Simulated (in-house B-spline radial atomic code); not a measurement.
**Hs⁶¹⁺: symmetry-violating constants of one valence electron**

Aim: for Hs⁶¹⁺, one electron outside the core [Kr] 4d10, the dipole amplitudes that the weak charge of the nucleus induces, the enhancement of an electron EDM and the field-shift constants, at three levels.

Program: an in-house B-spline radial atomic code, version 1. Level of theory: Dirac-Hartree-Fock, RPA and Brueckner orbitals, sums over states, B-spline basis. These are calculated values, not measurements, unless marked.

### 1 Starting point

- element: hassium (Z = 108)
- charge: +61
- closed core: [Kr] 4d10
- nucleus: mass number 269, rms radius 5.967 fm

### 2 The run and its levels

Input settings, with the grid that the program derived:

```ini
basis_form = 2
Z = 108
core_configuration = [Kr] 4d10
rms_radius = 5.966643181944908
mass_number = 269
speed_of_light = 137.035999084
box_radius = 1.129
lmax = 6
intervals = 53
virtual_cutoff = 23328.0
```

Started as:

```
python run_mb.py task.json out
```

The settings stand in task.json.

Results of the run (chosen fields of its result record, rounded):

```text
{
  "status": "converged",
  "levels_used [hartree]": {
    "5s1/2": [-115.0443, -115.1507],
    "6s1/2": [-73.59728, -73.63677],
    "7s1/2": [-44.33177, -44.36496],
    "5p1/2": [-111.1487, -111.2559],
    "6p1/2": [-71.46373, -71.50478],
    "7p1/2": [-42.77436, -42.80986],
    "5p3/2": [-100.5128, -100.5862],
    "6p3/2": [-65.39348, -65.42793],
    "7p3/2": [-35.97152, -36.00594],
    "5d3/2": [-94.72148, -94.80343],
    "6d3/2": [-62.12619, -62.1652],
    "7d3/2": [-33.76676, -33.80622],
    "5d5/2": [-92.74648, -92.82191],
    "6d5/2": [-60.8851, -60.92192],
    "7d5/2": [-32.24969, -32.28733]
  },
  "lowest_core_excitation [hartree]": 13.405
}
```

It took 35 s on 1 thread of Intel Xeon Platinum 8259CL at 2.50GHz (Skylake/Cascade Lake), shared host; peak memory 0.25 GiB.

States that the finite box pushes up (7d3/2, 7d5/2, 7p1/2, 7p3/2, 7s1/2) are left out of the tables; the next lower states can be squeezed a little too.

Valence levels (eV):

| state | DHF | Brueckner | shift |
| --- | --- | --- | --- |
| 5s1/2 | -3130.51 | -3133.41 | -2.90 |
| 6s1/2 | -2002.68 | -2003.76 | -1.07 |
| 5p1/2 | -3024.51 | -3027.43 | -2.92 |
| 6p1/2 | -1944.63 | -1945.74 | -1.12 |
| 5p3/2 | -2735.09 | -2737.09 | -2.00 |
| 6p3/2 | -1779.45 | -1780.38 | -0.937 |
| 5d3/2 | -2577.50 | -2579.73 | -2.23 |
| 6d3/2 | -1690.54 | -1691.60 | -1.06 |
| 5d5/2 | -2523.76 | -2525.81 | -2.05 |

### 3 Weak-charge mixing

In the record:

```text
{
  "pnc": [
    ["6s1/2", "5s1/2", 0.10006, 0.090573, 0.09051],
    ["5d3/2", "5s1/2", 0.89441, 0.81424, 0.8161],
    ["6p1/2", "5p1/2", 0.10435, 0.097388, 0.097733],
    ["5p3/2", "5p1/2", 0.97523, 0.89391, 0.89563],
    ["7s1/2", "5s1/2", 0.087593, 0.08057, 0.080616]
  ]
}
```

Size of E1 per unit weak charge (10⁻¹¹ e bohr):

| pair of states | DHF | RPA | Brueckner + RPA |
| --- | --- | --- | --- |
| 6s1/2 – 5s1/2 | 0.1001 | 0.09057 | 0.09051 |
| 5d3/2 – 5s1/2 | 0.8944 | 0.8142 | 0.8161 |
| 6p1/2 – 5p1/2 | 0.1043 | 0.09739 | 0.09773 |
| 5p3/2 – 5p1/2 | 0.9752 | 0.8939 | 0.8956 |

### 4 Electron EDM and scalar-pseudoscalar coupling

From the result record:

```text
{
  "edm": [
    ["5s1/2", 1374.7, 1243.4, 1246.2, -11.595, -10.491, -10.514],
    ["6s1/2", 2085.7, 2042.0, 2045.4, -17.606, -17.241, -17.269],
    ["5p1/2", -1426.2, -1299.1, -1301.8, 12.03, 10.962, 10.985],
    ["6p1/2", -2131.1, -2091.0, -2094.5, 17.99, 17.655, 17.684]
  ]
}
```

Enhancement factor of the electron EDM:

| state | DHF | RPA | Brueckner + RPA |
| --- | --- | --- | --- |
| 5s1/2 | 1375 | 1243 | 1246 |
| 6s1/2 | 2086 | 2042 | 2045 |
| 5p1/2 | -1426 | -1299 | -1302 |
| 6p1/2 | -2131 | -2091 | -2094 |

### 5 Response to the nuclear radius

The record's fields for this part:

```text
{
  "field_shift [state, GHz/fm^2 (three levels)]": [
    ["5s1/2", 28505.0, 28043.0, 28113.0],
    ["6s1/2", 15324.0, 15028.0, 15045.0],
    ["5p1/2", 6080.8, 4768.9, 4784.1],
    ["6p1/2", 3337.7, 2617.3, 2621.3],
    ["5p3/2", 0.071361, -872.12, -875.76],
    ["6p3/2", 0.043713, -520.4, -521.39],
    ["5d3/2", 0.0013604, -813.3, -815.75],
    ["6d3/2", 0.00089302, -501.05, -501.57],
    ["5d5/2", 2.257e-07, -735.6, -737.38],
    ["6d5/2", 1.303e-07, -461.61, -461.88]
  ]
}
```

Field-shift constants (GHz/fm²):

| state | DHF | RPA | Brueckner + RPA |
| --- | --- | --- | --- |
| 5s1/2 | 28505 | 28043 | 28113 |
| 6s1/2 | 15324 | 15028 | 15045 |
| 5p1/2 | 6081 | 4769 | 4784 |
| 6p1/2 | 3338 | 2617 | 2621 |
| 5p3/2 | 0.07136 | -872.1 | -875.8 |
| 6p3/2 | 0.04371 | -520.4 | -521.4 |
| 5d3/2 | 0.001360 | -813.3 | -815.8 |
| 6d3/2 | 0.0008930 | -501.1 | -501.6 |

### 6 Results

```
                               quantity                   value
E1 (6s1/2 – 5s1/2) per unit weak charge  0.09051 × 10⁻¹¹ e bohr
                 EDM enhancement, 5s1/2                    1246
 atomic EDM per C_SP and nucleon, 5s1/2     -10.51 × 10⁻²⁰ e cm
                     field shift, 5s1/2           28113 GHz/fm²
```

**Reading.** The 6s1/2 – 5s1/2 amplitude changes by -9.5 % from DHF to RPA and by -0.070 % more on Brueckner orbitals. The EDM enhancement of 5s1/2 is 1246, so in that state the EDM exceeds the electron's own. These effects come from s and p1/2 electrons at the nucleus and grow steeply with Z. 5p3/2 has no density at the nucleus, so its DHF field shift is near zero; the RPA value, -872 GHz/fm², comes from the core's response and has the opposite sign to that of the s states. Breit, QED, the neutron skin and higher orders are left out.
